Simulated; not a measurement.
# H5ISi2: rigid scan of one bond length from a Python script

How does the energy of H5ISi2 change as one bond is stretched? A script is to give a rigid scan of one bond length; the system is H5ISi2. SMILES: [SiH3][SiH2]I.

All numbers are computed with the Python package of the program. Level of theory: Hartree-Fock/def2-SVP.

## Step 1: The system

Bond lengths: Si1–Si2 2.236 Å, Si2–I3 2.425 Å, Si1–H4 1.458 Å, Si1–H5 1.506 Å, Si1–H6 1.526 Å, Si2–H7 1.475 Å, Si2–H8 1.486 Å. Angles: Si1–Si2–I3 109.8°, Si1–Si2–H7 112.1°, Si1–Si2–H8 111.0°, I3–Si2–H7 107.3°, I3–Si2–H8 106.7°, H7–Si2–H8 109.8°, Si2–Si1–H4 112.1°, Si2–Si1–H5 113.9°, Si2–Si1–H6 113.6°, H4–Si1–H5 104.3°, H4–Si1–H6 105.6°, H5–Si1–H6 106.6°.

Input file h5isi2.xyz:

```xyz
8

Si   -0.64250    0.84560   -0.39190
Si    0.45790   -0.96860    0.31340
I     2.63980   -0.32850    1.15520
H    -1.95840    0.51710   -0.92620
H     0.04340    1.57630   -1.51640
H    -0.89140    1.87420    0.70790
H    -0.25000   -1.65680    1.40920
H     0.69340   -1.91650   -0.80690
```

## Step 2: Script

scan.py

```python
# -*- coding: utf-8 -*-
"""Potential curve of H5ISi2 along one bond."""

import dft as az
import numpy as np

params = {
    "basis": "def2-SVP",
    "xc": "HF",
}

geometry = az.Crystal.molecule_from_extxyz("h5isi2.xyz")

symbols = [site.symbol for site in geometry.cartesian_sites]
start = np.array([site.position_ang for site in geometry.cartesian_sites])
axis = (start[5] - start[0]) / np.linalg.norm(start[5] - start[0])
moving = [5]
lengths, energies = [1.343, 1.404, 1.465, 1.526, 1.587, 1.648, 1.709, 1.801], []
for length in lengths:
    xyz = start.copy()
    xyz[moving] += (length - np.linalg.norm(start[5] - start[0])) * axis
    point = az.Crystal.molecule()
    for symbol, place in zip(symbols, xyz):
        point = point.atom(symbol, place.tolist())
    calculation = (
        point.calculation()
        .basis(gaussian=params["basis"])
        .functional(params["xc"])
        .accuracy("medium")
    )
    report = calculation.run(threads=1, pin="off").report
    energies.append(report["free_energy_ev"])
    print(f"r = {length:6.3f} A  E = {energies[-1]:.5f} eV  <S^2> = {abs(report['mean_field']['state']['spin_squared']):.3f}")

# quartic fit about the minimum
fit = np.polynomial.Polynomial.fit(lengths, np.array(energies) - min(energies), 4).convert()
roots = [r.real for r in fit.deriv().roots() if abs(r.imag) < 1e-9 and fit.deriv(2)(r.real) > 0]
r_e = min(roots, key=lambda r: abs(r - lengths[int(np.argmin(energies))]))
print(f"minimum of the fit at {r_e:.4f} A, force constant {fit.deriv(2)(r_e):.2f} eV/A^2")
```

## Step 3: The calls as engine input

The package turns the script's settings into the engine's input (first run):

```yaml
crystal:
  periodic: [false, false, false]
  atoms:
    - { symbol: Si, position_ang: [-0.6425, 0.8456, -0.3919] }
    - { symbol: Si, position_ang: [0.4579, -0.9686, 0.3134] }
    - { symbol: I, position_ang: [2.6398, -0.3285, 1.1552] }
    - { symbol: H, position_ang: [-1.9584, 0.5171, -0.9262] }
    - { symbol: H, position_ang: [0.0434, 1.5763, -1.5164] }
    - { symbol: H, position_ang: [-0.8615114543092779, 1.7506830932202624, 0.5758332159475446] }
    - { symbol: H, position_ang: [-0.25, -1.6568, 1.4092] }
    - { symbol: H, position_ang: [0.6934, -1.9165, -0.8069] }
accuracy: medium
basis:
  gaussian:
    orbitals: def2-SVP
hamiltonian:
  xc: hf
```

## Step 4: Running it

On the command line:

```console
$ python scan.py
```

The log of the run:

```text
r =  1.343 A  E = -23871.47521 eV  <S^2> = 0.000
r =  1.404 A  E = -23871.64275 eV  <S^2> = 0.000
r =  1.465 A  E = -23871.70892 eV  <S^2> = 0.000
r =  1.526 A  E = -23871.69651 eV  <S^2> = 0.000
r =  1.587 A  E = -23871.62368 eV  <S^2> = 0.000
r =  1.648 A  E = -23871.50480 eV  <S^2> = 0.000
r =  1.709 A  E = -23871.35116 eV  <S^2> = 0.000
r =  1.801 A  E = -23871.07276 eV  <S^2> = 0.000
minimum of the fit at 1.4842 A, force constant 19.52 eV/A^2
```

Wall time 8.9 s (1 thread of Arm Neoverse V1, shared host); peak memory 0.22 GiB.

## Step 5: What changed from run to run

The engine's inputs for some of the other runs:

Run 4, against run 1:

```diff
@@ -9 +9 @@
-    - { symbol: H, position_ang: [-0.8615114543092779, 1.7506830932202624, 0.5758332159475446] }
+    - { symbol: H, position_ang: [-0.8913544149485912, 1.874011615974773, 0.7076985759761378] }
```

Run 5, against run 1:

```diff
@@ -9 +9 @@
-    - { symbol: H, position_ang: [-0.8615114543092779, 1.7506830932202624, 0.5758332159475446] }
+    - { symbol: H, position_ang: [-0.901302068495029, 1.91512112355961, 0.7516536959856688] }
```

Run 6, against run 1:

```diff
@@ -9 +9 @@
-    - { symbol: H, position_ang: [-0.8615114543092779, 1.7506830932202624, 0.5758332159475446] }
+    - { symbol: H, position_ang: [-0.9112497220414668, 1.9562306311444468, 0.7956088159951998] }
```

## Step 6: The runs side by side

From the records of these 8 runs:

```
run  distance (Å)  energy from run 3 (eV)  SCF cycles  CPU time (s)
  1          1.34                  0.2337          11             1
  2          1.40                  0.0662          11           1.1
  3          1.47                  0.0000          11             1
  4          1.53                  0.0124          11             1
  5          1.59                  0.0852          11             1
  6          1.65                  0.2041          11             1
  7          1.71                  0.3578          11             1
  8          1.80                  0.6362          11             1
```

## Step 7: Outcome

```
                        quantity     value
bond length at the fit's minimum  1.4842 Å
                   runs compared         8
                 range of energy  0.636 eV
      lowest point, distance (Å)      1.47
```

The curve has its lowest point inside the range, at 1.47. The ends stand 0.234 and 0.636 eV above it. The distance scanned is the script's pair 0, 5. Reading the output:
- The rest of the molecule is held rigid at a force-field or estimated start geometry, and the basis set is modest; single-reference methods fail as a bond breaks.
- def2 sets replace the cores of elements past krypton by effective core potentials.
- The orbitals are restricted, so S² is zero by construction.
